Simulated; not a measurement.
**AgB12: a trial structure relaxed**

Where does this trial cell of AgB12 go when cell and atoms are let free?

Program: an electronic-structure code. Level of theory: DFT PBE, scalar-relativistic, plane waves, PAW. These are calculated values, not measurements.

## Step 1: The starting structure

It takes space group Fm-3m (No. 225, cubic). Conventional cell: a = 7.485 Å, b = 7.485 Å, c = 7.485 Å, α = 90.00°, β = 90.00°, γ = 90.00°. Ag (site symmetry m-3m) is surrounded by 24 B at 2.78 Å. B (site symmetry mm2) has 5 B at 1.70 to 1.80 Å as nearest neighbours.

As a file:

```cif
data_structure
_symmetry_space_group_name_H-M 'Fm-3m'
_symmetry_Int_Tables_number 225
_cell_length_a 7.4854
_cell_length_b 7.4854
_cell_length_c 7.4854
_cell_angle_alpha 90.000
_cell_angle_beta 90.000
_cell_angle_gamma 90.000
_cell_volume 419.41
loop_
_atom_site_label
_atom_site_type_symbol
_atom_site_symmetry_multiplicity
_atom_site_Wyckoff_symbol
_atom_site_fract_x
_atom_site_fract_y
_atom_site_fract_z
_atom_site_occupancy
Ag1 Ag 4 a 0.00000 0.00000 0.00000 1
B1 B 48 i 0.00000 0.16981 0.66981 1
```

A structure generator made this guess: species swapped into a database cell of ZrB12 (Fm-3m, No. 225), with Ag on the Zr sites. Its size is a rough estimate.

## Step 2: A first look at the guess

File input.yaml:

```yaml
crystal:
  lattice:
    - [0.0, 3.74267955, 3.74267955]
    - [3.74267955, 0.0, 3.74267955]
    - [3.74267955, 3.74267955, 0.0]
  atoms:
    - { symbol: Ag, position: [0.0, 0.0, 0.0] }
    - { symbol: B, position: [0.83961999, 0.5, 0.5] }
    - { symbol: B, position: [0.83961999, 0.5, 0.16038001] }
    - { symbol: B, position: [0.5, 0.83961999, 0.16038001] }
    - { symbol: B, position: [0.5, 0.83961999, 0.5] }
    - { symbol: B, position: [0.16038001, 0.5, 0.5] }
    - { symbol: B, position: [0.5, 0.16038001, 0.5] }
    - { symbol: B, position: [0.5, 0.16038001, 0.83961999] }
    - { symbol: B, position: [0.16038001, 0.5, 0.83961999] }
    - { symbol: B, position: [0.16038001, 0.83961999, 0.5] }
    - { symbol: B, position: [0.5, 0.5, 0.83961999] }
    - { symbol: B, position: [0.5, 0.5, 0.16038001] }
    - { symbol: B, position: [0.83961999, 0.16038001, 0.5] }
basis:
  ecutwfc: 420
kpoints:
  mp_grid: { grid: [4, 4, 4] }
hamiltonian:
  xc: pbe
scf:
  occupations: { method: gaussian, width: 0.1 }
  lower_state_search: "off"
output:
  forces: true
  stress: true
  eigenvalues: true
```

Command:

```console
$ dft run input.yaml --threads 1 --pin off --max-ram 2048MiB --backend cpu --events-out ev --progress --plain --runs-dir out
```

Output (excerpt; [...] marks lines left out):

```text
[...]
SCF converged after 7 iterations
Free energy (F): -9458.054696 eV
[...]
E sigma→0 (E₀):  -9458.040681 eV
Entropy (-TS):   -0.028028 eV (-2.156 meV/atom)
Fermi energy:    9.685204 eV
[...]
--- Forces (eV/Å), atoms counted from 1 ---
  atom   1  Ag    -0.00000000     0.00000000     0.00000000
  atom   2  B      0.00000000    -0.25393780    -0.25393780
  atom   3  B      0.25393780     0.00000000    -0.25393780
  atom   4  B     -0.00000000     0.25393780    -0.25393780
  atom   5  B     -0.25393780    -0.00000000    -0.25393780
  atom   6  B     -0.00000000     0.25393780     0.25393780
  atom   7  B      0.25393780    -0.00000000     0.25393780
  atom   8  B      0.00000000    -0.25393780     0.25393780
[...]
--- Stress (GPa, compression-positive) ---
        0.465602       0.000000      -0.000000
        0.000000       0.465602      -0.000000
        0.000000       0.000000       0.465602
  P = ⅓ Tr σ = 0.4656 GPa (4.656 kbar)
--- Band table (eV; the first three rows and the last of 8) ---
[...]
```

It took 3.7 s on 1 thread of Arm Neoverse V1, shared host; peak memory 0.34 GiB.

From the probe: pressure 0.5 GPa, largest force 0.36 eV/Å, gap on this mesh none (metal). The relaxation goes to the converged mesh at once.

## Step 3: Final relaxation

input.yaml, as its differences from that of step 2:

```diff
@@ -22,3 +22,3 @@
 kpoints:
-  mp_grid: { grid: [4, 4, 4] }
+  mp_grid: { grid: [10, 10, 10] }
 hamiltonian:
@@ -27,3 +27,2 @@
   occupations: { method: gaussian, width: 0.1 }
-  lower_state_search: "off"
 output:
@@ -32 +31,10 @@
   eigenvalues: true
+  write_density: true
+  write_potential: true
+  elf: true
+  volumetric_format: npy
+relax:
+  adjacent_minimum: "off"
+  f_tol: 0.01
+  max_steps: 80
+  cell: { stress_tol: 0.05 }
```

Command:

```console
$ dft run input.yaml --threads 1 --pin off --max-ram 2048MiB --backend cpu --events-out ev --progress --plain --runs-dir out
```

Output:

```text
Warning: RAYON_NUM_THREADS=1 ignored (pool sized by the plan → 1); use --threads N
Engine: dft, aarch64-unknown-linux-gnu
Pseudopotentials: kind: paw
Pseudopotential: Ag, paw, valence charge 19, recommended cutoff 420 eV (normal), Ag.paw
Pseudopotential: B, paw, valence charge 3, recommended cutoff 420 eV (normal), B.paw
Functional definition: PBE
  parameter kappa = 0.804
  parameter beta = 0.06672455060314922
  exchange = pbe_x(kappa = kappa, mu = beta*pi^2/3)
  correlation = pbe_c(beta = beta)
Crystal: 13 atoms, lattice volume = 104.852 Å³
Basis set: ecut = 420 eV, 2085 PW (Γ), exchange–correlation on 72×72×72 points (8 copies of the dense FFT grid, shifted against one another)
Bands: 41, of which v1, the nominal top of the filled ones, is band 28 counted from 1 (27 counted from 0)
Symmetry: 48 space group operations
Space group: Fm-3m (ITA 225), of the structure as read, at distance tolerance 4.7e-5 Å
k-points: 47 of 1000
Non-local potential: Ag, projectors of the file, l = 0: 3, l = 1: 2, l = 2: 2, l = 3: 1
Non-local potential: B, projectors of the file, l = 0: 2, l = 1: 2, l = 2: 1
PAW form: soft (Blöchl's): semilocal exchange-correlation on the pseudo side does not see the compensation charge
PAW one-centre angular grid: Ag, 590 points (default); XC on 64 Gauss nodes
PAW one-centre angular grid: B, 110 points (default); XC on 64 Gauss nodes
Initial density: superposition of atomic densities (neutral atoms: chi_scale 0, normalization atom), corrected by the library's trained network
Initial wavefunctions: pseudopotential atomic-orbital guess
Functional: x = pbe(κ = 0.804, μ = 0.2195149727645171), c = pbe(β = 0.06672455060314922)
SCF iter   1: F=—  HF=-9458.118848 eV  |F-HF|=—  |Δ(HF+E_count)|=         —  Δρ=6.79e-3  dr2=6.28e-2  ethr=1.77e-3  ⟨swp⟩=6.9  Hψ=8995  notcnv=0  defer=35
preconditioner: auto → Kerker (q_TF=auto, 2.450 Å⁻¹)  [metal: Δε(μ)=0.031 eV  Ē_g=10.860 eV  σ=0.100 eV  W_gap=0.18  n_scr=26 (ndim 8)  ℏωp=24.9 eV  f_vac=0.000  D(μ)=3.39/eV (n_scr^D=26)]
SCF iter   2: F=—  HF=-9458.107770 eV  |F-HF|=—  |Δ(HF+E_count)|=   1.11e-2  Δρ=2.34e-3  dr2=4.65e-3  ethr=1.14e-4  ⟨swp⟩=2.3  Hψ=3031  notcnv=0  defer=46
SCF iter   3: F=—  HF=-9458.106921 eV  |F-HF|=—  |Δ(HF+E_count)|=   8.49e-4  Δρ=1.17e-3  dr2=1.35e-3  ethr=8.46e-6  ⟨swp⟩=1.0  Hψ=1620  notcnv=0  defer=46
SCF iter   4: F=—  HF=-9458.106627 eV  |F-HF|=—  |Δ(HF+E_count)|=   2.94e-4  Δρ=1.26e-4  dr2=1.50e-5  ethr=2.45e-6  ⟨swp⟩=2.4  Hψ=2785  notcnv=0  defer=46
SCF iter   5: F=—  HF=-9458.106644 eV  |F-HF|=—  |Δ(HF+E_count)|=   1.67e-5  Δρ=3.57e-5  dr2=1.37e-6  ethr=2.73e-8  ⟨swp⟩=2.1  Hψ=2714  notcnv=0  defer=46
SCF iter   6: F=—  HF=-9458.106643 eV  |F-HF|=—  |Δ(HF+E_count)|=   4.90e-8  Δρ=1.80e-5  dr2=3.11e-7  ethr=2.50e-9  ⟨swp⟩=2.0  Hψ=2889  notcnv=0  defer=46
SCF iter   7: F=-9458.106643 eV  HF=-9458.106643 eV  |F-HF|=3.07e-10  |Δ(HF+E_count)|=   4.82e-8  Δρ=1.71e-6  dr2=4.40e-9  ethr=1.82e-10  ⟨swp⟩=13.3  Hψ=12369  notcnv=0
SCF 1 converged in 7 iterations: F = -9458.106643 eV  dr2 = 4.40e-9
relax step   1: F+E_penalty+E_count = -9458.10664344 eV  Δ(F+E_penalty+E_count) = +0.000e0 eV  max|allowed force component| = 2.136e-1 eV/Å  Δτ_max = 0.0000 Å  P = +0.401 GPa  Ω = 104.852 Å³  (7 SCF iters, dr2 threshold 1.00e-7 eV, accepted)
Crystal: 13 atoms, lattice volume = 105.133 Å³
Initial density: handed on by an earlier stage of this run
Initial wavefunctions: those handed on with the density
iter 1 solved again at ethr=5.87e-6 eV; its pass at ethr=3.10e-3 eV (dr2=3.23e-3 eV) is discarded
SCF iter   1: F=—  HF=-9458.117428 eV  |F-HF|=—  |Δ(HF+E_count)|=         —  Δρ=1.64e-3  dr2=3.30e-3  ethr=5.87e-6  ⟨swp⟩=2.0  Hψ=6398  notcnv=0
preconditioner: auto → Kerker (q_TF=auto, 2.449 Å⁻¹)  [metal: Δε(μ)=0.003 eV  Ē_g=10.884 eV  σ=0.100 eV  W_gap=0.02  n_scr=26 (ndim 8)  ℏωp=24.8 eV  f_vac=0.000  D(μ)=3.84/eV (n_scr^D=26)]
SCF iter   2: F=—  HF=-9458.116689 eV  |F-HF|=—  |Δ(HF+E_count)|=   7.38e-4  Δρ=8.54e-4  dr2=8.82e-4  ethr=5.87e-6  ⟨swp⟩=1.0  Hψ=1927  notcnv=0
SCF iter   3: F=—  HF=-9458.116413 eV  |F-HF|=—  |Δ(HF+E_count)|=   2.76e-4  Δρ=2.54e-4  dr2=8.68e-5  ethr=1.60e-6  ⟨swp⟩=2.6  Hψ=3028  notcnv=0
SCF iter   4: F=—  HF=-9458.116389 eV  |F-HF|=—  |Δ(HF+E_count)|=   2.37e-5  Δρ=4.51e-5  dr2=1.47e-6  ethr=1.58e-7  ⟨swp⟩=2.1  Hψ=2701  notcnv=0
SCF iter   5: F=-9458.116390 eV  HF=-9458.116390 eV  |F-HF|=3.53e-8  |Δ(HF+E_count)|=   4.09e-7  Δρ=7.79e-6  dr2=8.73e-8  ethr=2.36e-9  ⟨swp⟩=9.9  Hψ=12692  notcnv=0
SCF 2 converged in 5 iterations: F = -9458.116390 eV  dr2 = 8.73e-8
relax step   2: F+E_penalty+E_count = -9458.11638958 eV  Δ(F+E_penalty+E_count) = -9.746e-3 eV  max|allowed force component| = 1.030e-1 eV/Å  Δτ_max = 0.0038 Å  P = -0.117 GPa  Ω = 105.133 Å³  energy of the carried Pulay correction = -5.556e-4 eV  (5 SCF iters, dr2 threshold 1.30e-6 eV, accepted)
Crystal: 13 atoms, lattice volume = 105.113 Å³
iter 1 solved again at ethr=3.96e-6 eV; its pass at ethr=3.10e-3 eV (dr2=2.18e-3 eV) is discarded
SCF iter   1: F=—  HF=-9458.120278 eV  |F-HF|=—  |Δ(HF+E_count)|=         —  Δρ=1.28e-3  dr2=2.24e-3  ethr=3.96e-6  ⟨swp⟩=2.0  Hψ=6465  notcnv=0
preconditioner: auto → Kerker (q_TF=auto, 2.449 Å⁻¹)  [metal: Δε(μ)=0.002 eV  Ē_g=10.889 eV  σ=0.100 eV  W_gap=0.01  n_scr=26 (ndim 8)  ℏωp=24.8 eV  f_vac=0.000  D(μ)=3.90/eV (n_scr^D=26)]
SCF iter   2: F=—  HF=-9458.119791 eV  |F-HF|=—  |Δ(HF+E_count)|=   4.87e-4  Δρ=7.17e-4  dr2=7.79e-4  ethr=3.96e-6  ⟨swp⟩=1.0  Hψ=1927  notcnv=0
SCF iter   3: F=—  HF=-9458.119516 eV  |F-HF|=—  |Δ(HF+E_count)|=   2.75e-4  Δρ=1.37e-4  dr2=1.83e-5  ethr=1.42e-6  ⟨swp⟩=2.0  Hψ=2718  notcnv=0
SCF iter   4: F=—  HF=-9458.119530 eV  |F-HF|=—  |Δ(HF+E_count)|=   1.35e-5  Δρ=4.13e-5  dr2=2.47e-6  ethr=3.33e-8  ⟨swp⟩=2.0  Hψ=3056  notcnv=0
SCF iter   5: F=-9458.119530 eV  HF=-9458.119530 eV  |F-HF|=2.12e-8  |Δ(HF+E_count)|=   2.46e-7  Δρ=8.49e-6  dr2=1.31e-7  ethr=1.20e-9  ⟨swp⟩=9.8  Hψ=12556  notcnv=0
the search or the solves at the SCF's close seem to have found levels that the self-consistency loop had missed (the run counts 1). By its estimate they hold under 1e-12 electrons; where the run keeps them, the occupations were computed again with them
SCF 3 converged in 5 iterations: F = -9458.119530 eV  dr2 = 1.31e-7
relax step   3: F+E_penalty+E_count = -9458.11952963 eV  Δ(F+E_penalty+E_count) = -3.140e-3 eV  max|allowed force component| = 3.782e-3 eV/Å  Δτ_max = 0.0034 Å  P = -0.026 GPa  Ω = 105.113 Å³  energy of the carried Pulay correction = -5.160e-4 eV  (5 SCF iters, dr2 threshold 6.63e-7 eV, accepted)
Initial wavefunctions: pseudopotential atomic-orbital guess (no wavefunctions were taken with the density)
iter 1 solved again at ethr=2.79e-8 eV; its pass at ethr=3.10e-3 eV (dr2=1.54e-5 eV) is discarded
SCF iter   1: F=—  HF=-9458.120076 eV  |F-HF|=—  |Δ(HF+E_count)|=         —  Δρ=1.25e-5  dr2=1.44e-7  ethr=2.79e-8  ⟨swp⟩=3.2  Hψ=14312  notcnv=0
preconditioner: auto → Kerker (q_TF=auto, 2.449 Å⁻¹)  [metal: Δε(μ)=0.005 eV  Ē_g=10.891 eV  σ=0.100 eV  W_gap=0.03  n_scr=26 (ndim 8)  ℏωp=24.8 eV  f_vac=0.000  D(μ)=3.87/eV (n_scr^D=26)]
SCF iter   2: F=—  HF=-9458.120107 eV  |F-HF|=—  |Δ(HF+E_count)|=   3.15e-5  Δρ=7.92e-6  dr2=7.49e-8  ethr=2.62e-10  ⟨swp⟩=1.7  Hψ=2014  notcnv=0
SCF iter   3: F=—  HF=-9458.120107 eV  |F-HF|=—  |Δ(HF+E_count)|=   2.18e-8  Δρ=1.77e-6  dr2=1.69e-9  ethr=1.36e-10  ⟨swp⟩=2.0  Hψ=2989  notcnv=0
SCF iter   4: F=—  HF=-9458.120107 eV  |F-HF|=—  |Δ(HF+E_count)|=   1.78e-9  Δρ=8.04e-7  dr2=6.65e-10  ethr=3.07e-12  ⟨swp⟩=2.0  Hψ=3154  notcnv=0
SCF iter   5: F=-9458.120107 eV  HF=-9458.120107 eV  |F-HF|=3.64e-12  |Δ(HF+E_count)|=  3.27e-11  Δρ=1.48e-7  dr2=4.35e-11  ethr=1.00e-12  ⟨swp⟩=5.4  Hψ=9341  notcnv=0
SCF 4 converged in 5 iterations: F = -9458.120107 eV  dr2 = 4.35e-11
relax step   4: F+E_penalty+E_count = -9458.12010735 eV  Δ(F+E_penalty+E_count) = -5.777e-4 eV  max|allowed force component| = 3.712e-3 eV/Å  Δτ_max = 0.0000 Å  P = -0.018 GPa  Ω = 105.113 Å³  stress off target by 1.80e-2 GPa  SCF on the basis re-selected at this cell (its energy is not comparable with the rows above)  (5 SCF iters)
basis re-selected at this cell: Δ(F+E_penalty+E_count) = -5.777e-4 eV, ΔP = +0.008 GPa vs the last step (what re-selecting the basis moved, of the pressure what is left beyond the Pulay correction that the steps carried, after the strain that the cell walked since its last selection, with what the two solves' SCF thresholds leave and, on support functions, any second-order correction that the steps lacked; it is no measure of the basis error at this ecutwfc). This SCF's stress stands 1.80e-2 GPa from its target on what of the cell is left free (relax.cell.stress_tol is 5.00e-2 GPa) and its largest allowed force component is 3.71e-3 eV/Å (relax.f_tol is 1.00e-2 eV/Å): within both
SCF converged after 5 iterations
Free energy (F): -9458.120107 eV
Harris-Foulkes:  -9458.120107 eV  (|F-HF|=3.64e-12)
Internal energy: -9458.100751 eV  (E = F + TS)
E sigma→0 (E₀):  -9458.110429 eV
Entropy (-TS):   -0.019356 eV (-1.489 meV/atom)
Fermi energy:    9.638646 eV
--- Per-component energies (eV) ---
  E_band       = -215.424529
  E_kinetic    = 1107.217373
  E_local      = -3465.918317  (includes V_loc(G=0)·N_el)
  E_nonlocal   = 224.287177
  E_hartree    = 1527.010725
  E_xc         = -568.561567
  E_vxc        = -690.027747  (∫ρ·V_xc dr)
  E_paw        = -4846.441721  (= ΣΔE_a)
  E_vpaw       = -445.004546  (= ΣTr[D̂ρ^β])
  E_aug_tail   = 0.000269  (compensation charges beyond the density's cutoff)
  E_ewald      = -3435.694690
  E_smearing   = -0.019356  (= −TS)
  E_closure    = 0.000000  (closes the sum)
  Σ components = -9458.120107   (vs F -9458.120107, Δ=0.00e0)
--- Forces (eV/Å), atoms counted from 1 ---
  atom   1  Ag    -0.00000000     0.00000000    -0.00000000
  atom   2  B      0.00000000    -0.00371198    -0.00371198
  atom   3  B      0.00371198    -0.00000000    -0.00371198
  atom   4  B      0.00000000     0.00371198    -0.00371198
  atom   5  B     -0.00371198     0.00000000    -0.00371198
  atom   6  B     -0.00000000     0.00371198     0.00371198
  atom   7  B      0.00371198     0.00000000     0.00371198
  atom   8  B     -0.00000000    -0.00371198     0.00371198
  atom   9  B     -0.00371198     0.00000000     0.00371198
  atom  10  B     -0.00371198     0.00371198    -0.00000000
  atom  11  B     -0.00371198    -0.00371198     0.00000000
  atom  12  B      0.00371198     0.00371198    -0.00000000
  atom  13  B      0.00371198    -0.00371198     0.00000000
  max |Σ_I F_I| component: 1.43e-17 eV/Å
--- Stress (GPa, compression-positive) ---
       -0.017954       0.000000       0.000000
        0.000000      -0.017954       0.000000
        0.000000       0.000000      -0.017954
  P = ⅓ Tr σ = -0.0180 GPa (-0.180 kbar)
--- Band table (eV; the first three rows and the last of 47) ---
  k-point 0: bands = ["-81.6499", "-45.1531", "-45.1531", "-45.1531", "-4.5201", "0.5671", "0.5671", "0.5671", "2.0382", "2.0382", "2.0382", "2.5797", "3.2269", "3.2269", "3.5380", "5.7560", "5.7560", "5.7560", "6.3075", "6.3075", "6.3075", "7.1831", "7.1831", "9.5911", "9.5911", "9.5911", "9.8788", "9.8788", "12.2816", "13.5780", "13.5780", "13.5780", "15.7313", "15.7313", "15.7313", "15.9492", "15.9492", "15.9492", "18.9501", "18.9501", "19.9274"]
  k-point 1: bands = ["-81.6499", "-45.1531", "-45.1531", "-45.1531", "-4.4696", "0.1936", "0.5017", "0.5017", "1.9921", "2.1395", "2.1395", "2.8768", "3.2418", "3.2418", "3.8101", "5.4864", "5.6756", "5.6756", "6.3462", "6.3462", "6.5353", "7.3468", "7.3468", "9.3892", "9.3892", "9.3910", "9.7455", "9.7455", "12.4967", "13.5644", "13.7584", "13.7584", "15.4383", "15.4383", "15.7441", "16.0295", "16.2184", "16.2184", "18.9779", "18.9779", "19.0035"]
  k-point 2: bands = ["-81.6499", "-45.1531", "-45.1531", "-45.1531", "-4.3231", "-0.5015", "0.3619", "0.3619", "1.8194", "2.3322", "2.3322", "3.3557", "3.3557", "3.5229", "4.4156", "5.1231", "5.5373", "5.5373", "6.3512", "6.3512", "6.8440", "7.7922", "7.7922", "8.7341", "8.7341", "8.8487", "9.6710", "9.6710", "13.1027", "13.5295", "13.9314", "13.9314", "14.9022", "14.9022", "15.7764", "16.2332", "16.8878", "16.8878", "17.5712", "19.0022", "19.0022"]
  k-point 46: bands = ["-81.6499", "-45.1531", "-45.1531", "-45.1531", "-3.4540", "-1.4579", "-1.1140", "-0.6959", "2.0348", "2.5300", "3.0196", "3.5786", "4.7689", "4.9629", "5.3613", "5.6656", "5.7928", "5.8598", "6.3528", "6.3879", "6.5691", "7.5565", "7.7340", "7.7475", "8.2780", "8.7861", "8.7885", "9.5684", "11.7701", "12.2064", "12.9806", "14.0238", "14.6213", "15.6254", "15.9831", "16.1695", "16.7722", "17.1838", "17.5501", "19.9368", "20.0704"]
--- Relaxed structure (3 steps of the walk, 3 accepted, 1 SCFs on fresh bases) ---
  F+E_penalty+E_count = -9458.12010735 eV   max|allowed force component| = 3.712e-3 eV/Å   (the final SCF, on the basis selected at the relaxed cell)
  cell:  # Å, volume = 105.1126 Å³
    - [1.9107645123358456e-35, 3.7457739851604264, 3.7457739851604264]
    - [3.7457739851604264, 6.369215041119483e-36, 3.7457739851604264]
    - [3.7457739851604264, 3.7457739851604264, 1.0827665569903128e-34]
  atoms:
    - { symbol: Ag, position: [1.3370126830270823e-20, -7.576405203820232e-20, 4.011038049081331e-20] }
    - { symbol: B, position: [0.8382640107645725, 0.5, 0.5] }
    - { symbol: B, position: [0.8382640107645725, 0.5, 0.16173598923542754] }
    - { symbol: B, position: [0.5, 0.8382640107645725, 0.16173598923542754] }
    - { symbol: B, position: [0.5, 0.8382640107645725, 0.5] }
    - { symbol: B, position: [0.16173598923542765, 0.5, 0.49999999999999994] }
    - { symbol: B, position: [0.5, 0.16173598923542765, 0.49999999999999994] }
    - { symbol: B, position: [0.5, 0.1617359892354276, 0.8382640107645725] }
    - { symbol: B, position: [0.1617359892354276, 0.5, 0.8382640107645725] }
    - { symbol: B, position: [0.1617359892354276, 0.8382640107645725, 0.5] }
    - { symbol: B, position: [0.5, 0.5, 0.8382640107645725] }
    - { symbol: B, position: [0.5, 0.5, 0.16173598923542765] }
    - { symbol: B, position: [0.8382640107645725, 0.1617359892354276, 0.5] }
```

Wall time 68 s (1 thread of Arm Neoverse V1, shared host); peak memory 0.46 GiB.

The steps of the relaxation:

| step | energy from step 1 (eV/cell) | largest force component (eV/Å) | pressure (GPa) | volume (Å³) |
| --- | --- | --- | --- | --- |
| 1 | 0.0000 | 0.2136 | 0.40 | 104.85 |
| 2 | -0.0097 | 0.1030 | -0.12 | 105.13 |
| 3 | -0.0129 | 0.0038 | -0.03 | 105.11 |
| 4 | -0.0135 | 0.0037 | -0.02 | 105.11 |

Step 1 is the start. Step 4 repeats the geometry before it on a plane-wave basis chosen anew for that cell, so its energy need not be comparable with the rows above.

|  | before | after | change |
| --- | --- | --- | --- |
| a (Å) | 5.293 | 5.297 | +0.1 % |
| b (Å) | 5.293 | 5.297 | +0.1 % |
| c (Å) | 5.293 | 5.297 | +0.1 % |
| volume (Å³/atom) | 8.07 | 8.09 | +0.2 % |
| shortest distance (Å) | 1.698 | 1.714 | +0.9 % |
| space group (0.01 Å) | Fm-3m | Fm-3m | same |

Forces and stress were held to the start's 48 operations: a distortion of lower symmetry was not tested.

Density in a lattice plane of the grid's cell (edges 5.30 and 5.30 Å, at 0.500 of the third edge), which holds B.

Ten even steps from ' ' (0.09 e/Å³) to '@' (0.98 e/Å³):
```
%%@@@@##++==----==++##%%@@@@**==::..    ..::==**
**%%%%**++****++++******##%%##==::..        ::--
--++**==--++########**==--++**++::..          ..
::==++++====**########**====**++--::          ..
..--++**##******++++++******####++--::..      ..
::--++**####**++==------==**####**++--::........
--==++**##**++==::::....::--==**####**====------
********####++--::..    ....::==**####********++
%%%%##++++****==::..        ..::==****++++##%%%%
@@@@%%++--++**++--..          ..--++**++--++%%@@
%%%%%%##++++****==::..        ..::==****++++##%%
**++********####**==::....    ..::--++####******
--------====**####**==--::....::::==++**##**++==
::........::--++**####**==------==++**####**++--
....      ..::--++####******++++++******##**++--
::..          ::--++**====**########**====++++==
--..          ..::++**++--==**########++--==**++
**--::        ..::==##%%##******++++****++**%%%%
%%**==::..    ..::==**@@@@%%##++==----==++##@@@@
@@@@##==--::..::--==##@@@@@@##==--::..::--==##@@
```
Columns run along the first of these edges and rows up along the second, over one cell in 24 and 20 even steps from the bottom left corner. Atoms in the plane (fractional): B at (0.84, 0.50), B at (0.84, 0.16), B at (0.16, 0.50), B at (0.16, 0.84), B at (0.50, 0.84), B at (0.50, 0.16).

ELF in the same plane.

Ten even steps from '0' (0.01) to '9' (0.97):
```
998545665557899863223589
875213677521367763111257
652001588730013553100024
453100368752002454210012
456642346764224665421112
457886544444456887644444
656788643222346788655677
853357653100123677533689
973013543100001355200489
996100243200000234200169
998400255310000134531037
898633577632100135675335
677655688764322234688765
444444678865444444568875
421112456642246764324665
421001245420025786300135
642000135531003788510025
875211136776312577631257
998532236899875556654589
999754445789998754445799
```
Columns run along the first of these edges and rows up along the second, over one cell in 24 and 20 even steps from the bottom left corner. Atoms in the plane (fractional): B at (0.84, 0.50), B at (0.84, 0.16), B at (0.16, 0.50), B at (0.16, 0.84), B at (0.50, 0.84), B at (0.50, 0.16).

Both are smooth fields of the valence electrons: close to the nuclei they are not physical.

The highest ELF values outside the cores: 0.97 on the B–B line, 0.9 Å from B; 0.89 between the atoms, 1.0 Å from B.

(Continued in part 2 of 2.)
